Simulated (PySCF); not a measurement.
# AlClOF (SMILES [O][Al]([F])[Cl]) at 4 levels

Aim: a comparison of 4 runs (UHF/STO-3G, UHF/def2-SVP, UB3LYP/6-31G*, UPBE0/6-31G*) of AlClOF. The job is set up through a Python script.

The results are computed with PySCF 2.14.0.

1 further run of the same task is left out (set aside as unsound or not needed).

## (1) The molecule

AlClOF has 4 atoms, charge 0, and is taken as a doublet. As SMILES, `[O][Al]([F])[Cl]`. Geometry: relaxed at PBE0-D4/def2-TZVP.

Bond lengths: O1–Al2 1.724 Å, Al2–F3 1.632 Å, Al2–Cl4 2.063 Å. Angles: O1–Al2–F3 118.6°, O1–Al2–Cl4 118.4°, F3–Al2–Cl4 122.9°.

## (2) Energy and gradient at UHF/STO-3G (run 1)

run.py reads:

```python
# [O][Al]([F])[Cl]
from pyscf import gto

mol = gto.M(
    atom='O 0.993300 0.591700 1.294800; Al 0.061900 -0.095200 0.016700; F 0.278100 -1.671200 -0.348900; Cl -1.277700 1.114400 -0.982900',
    verbose=4,
    spin=1,
    basis='sto-3g',
    max_memory=1860,
)

mf = mol.UHF()
mf.conv_tol = 1e-10
mf.kernel()
if not mf.converged:
    mf = mf.newton().run(mf.mo_coeff, mf.mo_occ)

etot = mf.e_tot
print('E(%s) = %.9f' % ('HF', etot))
grad = mf.nuc_grad_method().kernel()
mf.analyze()
```

Started as:

```
$ OMP_NUM_THREADS=1 python run.py
```

What it wrote:

```text
PySCF version 2.14.0

[INPUT] num. atoms = 4
[INPUT] num. electrons = 47
[INPUT] charge = 0
[INPUT] spin (= nelec alpha-beta = 2S) = 1
[INPUT] symmetry False subgroup None
[INPUT] Mole.unit = angstrom
[INPUT] Symbol           X                Y                Z      unit          X                Y                Z       unit  Magmom
[INPUT]  1 O      0.993300000000   0.591700000000   1.294800000000 AA    1.877064959530   1.118150947905   2.446817386087 Bohr   0.0
[INPUT]  2 Al     0.061900000000  -0.095200000000   0.016700000000 AA    0.116974047111  -0.179901927059   0.031558426280 Bohr   0.0
[INPUT]  3 F      0.278100000000  -1.671200000000  -0.348900000000 AA    0.525532835242  -3.158110299373  -0.659325444861 Bohr   0.0
[INPUT]  4 Cl    -1.277700000000   1.114400000000  -0.982900000000 AA   -2.414503069357   2.105910793215  -1.857411807835 Bohr   0.0

nuclear repulsion = 186.705653654971
number of shells = 16
number of NR pGTOs = 84
number of NR cGTOs = 28
basis = sto-3g
ecp = {}

[... 77 lines left out ...]
converged SCF energy = -865.622266500165  <S^2> = 0.75671739  2S+1 = 2.0067061
[... 13 lines left out ...]
Nuclear Repulsion Energy =             186.705653654971456
[... 1 line left out ...]
Two-electron Energy =                  527.691416900994454
[... 1 line left out ...]
DFT Exchange-Correlation Energy =      -64.735957623749414
[... 4 lines left out ...]
MO #2   energy= -57.9035933197914  | -57.9046190452571  occ= 1 | 1
[... 2 lines left out ...]
MO #28  energy= 0.653266019669719  | 0.680891826662544  occ= 0 | 0
[... 50 lines left out ...]
Dipole moment(X, Y, Z, Debye):  1.10458, -1.29287,  0.71143
```

It took 1.2 s on 1 thread of Intel Xeon Platinum 8488C (Sapphire Rapids), shared host; peak memory 0.12 GiB.

## (3) Energy and gradient at UHF/def2-SVP (run 2)

mol.xyz reads:

```xyz
4

O      0.993300     0.591700     1.294800
Al     0.061900    -0.095200     0.016700
F      0.278100    -1.671200    -0.348900
Cl    -1.277700     1.114400    -0.982900
```

input.py reads:

```python
import pyscf.grad
from pyscf import gto, scf

mol = gto.M(
    atom='mol.xyz',
    basis='def2-svp',
    max_memory=1860,
    verbose=4,
    spin=1,
)

mf = scf.UHF(mol)
mf.conv_tol = 1e-10
mf.kernel()
if not mf.converged:
    mf = mf.newton().run(mf.mo_coeff, mf.mo_occ)

energy = mf.e_tot
print('Final energy', energy)
grad = mf.Gradients().kernel()
dip = mf.dip_moment()
pop, q = mf.mulliken_pop()
```

Started as:

```
$ OMP_NUM_THREADS=1 python input.py
```

What it wrote:

```text
PySCF version 2.14.0

[INPUT] num. atoms = 4
[INPUT] num. electrons = 47
[INPUT] charge = 0
[INPUT] spin (= nelec alpha-beta = 2S) = 1
[INPUT] symmetry False subgroup None
[INPUT] Mole.unit = angstrom
[INPUT] Symbol           X                Y                Z      unit          X                Y                Z       unit  Magmom
[INPUT]  1 O      0.993300000000   0.591700000000   1.294800000000 AA    1.877064959530   1.118150947905   2.446817386087 Bohr   0.0
[INPUT]  2 Al     0.061900000000  -0.095200000000   0.016700000000 AA    0.116974047111  -0.179901927059   0.031558426280 Bohr   0.0
[INPUT]  3 F      0.278100000000  -1.671200000000  -0.348900000000 AA    0.525532835242  -3.158110299373  -0.659325444861 Bohr   0.0
[INPUT]  4 Cl    -1.277700000000   1.114400000000  -0.982900000000 AA   -2.414503069357   2.105910793215  -1.857411807835 Bohr   0.0

nuclear repulsion = 186.705653654971
number of shells = 28
number of NR pGTOs = 120
number of NR cGTOs = 64
basis = def2-svp
ecp = {}

[... 89 lines left out ...]
converged SCF energy = -875.501539143375  <S^2> = 0.75553973  2S+1 = 2.0055321
Final energy -875.5015391433747
[... 1 line left out ...]
******** <class 'pyscf.grad.uhf.Gradients'> for <class 'pyscf.scf.uhf.UHF'> ********
unit = Eh/Bohr
--------------- UHF gradients ---------------
         x                y                z
0 O    -0.0004026030     0.0008607631    -0.0001104287
1 Al    -0.0011034418    -0.0012383679    -0.0016769017
2 F    -0.0001358728     0.0010459762     0.0002512232
3 Cl     0.0016419176    -0.0006683714     0.0015361071
----------------------------------------------
Dipole moment(X, Y, Z, Debye): -0.36390,  0.09126, -0.36216
 ** Mulliken pop       alpha | beta **
pop of  0 O 1s        0.99588 | 0.99601
pop of  0 O 2s        0.57407 | 0.53987
pop of  0 O 3s        0.39784 | 0.40436
[... 61 lines of this table left out ...]
In total            24.00000 | 23.00000
 ** Mulliken atomic charges   ( Nelec_alpha | Nelec_beta ) **
charge of  0O =     -0.43053  (     4.73168      3.69886 )
charge of  1Al =      1.30512  (     5.82821      5.86667 )
charge of  2F =     -0.52567  (     4.76349      4.76218 )
charge of  3Cl =     -0.34891  (     8.67663      8.67229 )
```

It took 2.2 s on 1 thread of Intel Xeon Platinum 8488C (Sapphire Rapids), shared host; peak memory 0.13 GiB.

Run 3 isn't shown in full; the table further down has it.

## (4) Energy and forces at UPBE0/6-31G(d) (spherical functions) (run 4)

start.xyz reads:

```xyz
4

O      0.993300     0.591700     1.294800
Al     0.061900    -0.095200     0.016700
F      0.278100    -1.671200    -0.348900
Cl    -1.277700     1.114400    -0.982900
```

calc.py reads:

```python
from pyscf import gto, dft

mol = gto.M(
    atom='start.xyz',
    spin=1,
    basis='6-31g*',
    verbose=3,
    max_memory=1860,
)

myscf = dft.UKS(mol)
myscf.xc = 'pbe0'
myscf.grids.level = 5
myscf.conv_tol = 1e-10
myscf.kernel()
if not myscf.converged:
    myscf = myscf.newton().run(myscf.mo_coeff, myscf.mo_occ)

e_final = myscf.e_tot
print(f'total energy: {e_final:.8f} hartree')
grad = myscf.nuc_grad_method().kernel()
myscf.analyze()
```

Started as:

```
$ OMP_NUM_THREADS=1 python calc.py
```

What it wrote:

```text
converged SCF energy = -877.31773909139  <S^2> = 0.75305526  2S+1 = 2.0030529
total energy: -877.31773909 hartree
--------------- UKS gradients ---------------
         x                y                z
0 O    -0.0042853692    -0.0034449457    -0.0059742961
1 Al     0.0023281711     0.0007162252     0.0028121425
2 F    -0.0006431089     0.0052289420     0.0012895534
3 Cl     0.0025940032    -0.0024695698     0.0018877458
----------------------------------------------
**** MO energy ****
                             alpha | beta                alpha | beta
MO #1   energy= -101.713306752676  | -101.71315902524   occ= 1 | 1
MO #2   energy= -56.2285027885039  | -56.2286543556759  occ= 1 | 1
MO #3   energy= -24.7702806621427  | -24.7700202293637  occ= 1 | 1
MO #4   energy= -19.2927537895554  | -19.2675015485016  occ= 1 | 1
MO #5   energy= -9.54545482704247  | -9.54531436308825  occ= 1 | 1
MO #6   energy= -7.2772095454836   | -7.27702054435121  occ= 1 | 1
MO #7   energy= -7.27275679057539  | -7.27268310224036  occ= 1 | 1
MO #8   energy= -7.27251246300155  | -7.27212189629716  occ= 1 | 1
MO #9   energy= -4.25463319998574  | -4.25488176784236  occ= 1 | 1
MO #10  energy= -2.78738428123583  | -2.7876966811448   occ= 1 | 1
MO #11  energy= -2.783349037784    | -2.78342440386712  occ= 1 | 1
MO #12  energy= -2.78209061526157  | -2.78240150293602  occ= 1 | 1
MO #13  energy= -1.1984214173838   | -1.19775512049166  occ= 1 | 1
MO #14  energy= -1.01634878132977  | -0.935290846476659 occ= 1 | 1
MO #15  energy= -0.861431170147878 | -0.860160248746609 occ= 1 | 1
MO #16  energy= -0.503648529046878 | -0.501364708858729 occ= 1 | 1
[... 40 lines of this table left out ...]
MO #57  energy= 1.82457665845239   | 1.82731606718816   occ= 0 | 0
MO #58  energy= 1.82464327238352   | 1.85037236175133   occ= 0 | 0
MO #59  energy= 1.86052935154123   | 1.88189977863212   occ= 0 | 0
MO #60  energy= 1.9400648572089    | 1.94740853035962   occ= 0 | 0
MO #61  energy= 2.01609745806355   | 2.01912435775056   occ= 0 | 0
MO #62  energy= 2.17352422038755   | 2.19660156527609   occ= 0 | 0
MO #63  energy= 2.45561752550121   | 2.48193955775579   occ= 0 | 0
MO #64  energy= 2.604103565778     | 2.60920000111778   occ= 0 | 0

To work with the spin densities directly, `use mulliken_meta_spin()` only printing them here.

 ** Mulliken spin pop alpha/beta on meta-lowdin orthogonal AOs **
 ** Mulliken Spin Density (per atom)  **
spin density of  0 O =      0.99307
spin density of  1 Al =     -0.01656
spin density of  2 F =      0.00707
spin density of  3 Cl =      0.01641
 ** Mulliken pop alpha/beta on meta-lowdin orthogonal AOs **
 ** Mulliken atomic charges   ( Nelec_alpha | Nelec_beta ) **
charge of  0O =     -0.42076  (     4.70692      3.71385 )
charge of  1Al =      1.18335  (     5.90005      5.91661 )
charge of  2F =     -0.47851  (     4.74279      4.73572 )
charge of  3Cl =     -0.28407  (     8.65024      8.63383 )
Dipole moment(X, Y, Z, Debye): -0.19028, -0.11003, -0.24960
```

Wall time 20 s (1 thread of Intel Xeon Platinum 8488C (Sapphire Rapids), shared host); peak memory 0.68 GiB.

## (5) The series

```
run                                level  integration grid  energy (Eh)  dipole moment (D)  HOMO energy (eV)  LUMO energy (eV)  wall time
  1                           UHF/STO-3G                 –  -865.622267               1.84             -9.47              8.56      1.2 s
  2                         UHF/def2-SVP                 –  -875.501539               0.52            -13.31              1.50      2.2 s
  3  UB3LYP/6-31G* (spherical functions)                 5  -877.788274               0.37             -9.11             -5.34       26 s
  4   UPBE0/6-31G* (spherical functions)                 5  -877.317739               0.33             -9.45             -4.80       20 s
```

## (6) Results

| quantity | value |
| --- | --- |
| run 4: total energy | -877.31774 Eh |
| run 4: dipole moment | 0.33 D |
| run 4: HOMO energy (highest over α and β) | -9.45 eV |
| run 4: LUMO energy (lowest over α and β) | -4.80 eV |
| run 4: ⟨S²⟩ | 0.753 |
| run 4: largest force on an atom | 0.418 eV/Å |

The dipole moment (its size) runs from 0.33 D (UPBE0/6-31G*) to 1.84 D (UHF/STO-3G). The two ends differ in method and basis. Totals of different functionals can't be ranked against each other. In run 1 the basis is minimal, so the values are rough. All runs together took 49 s, the longest 26 s.
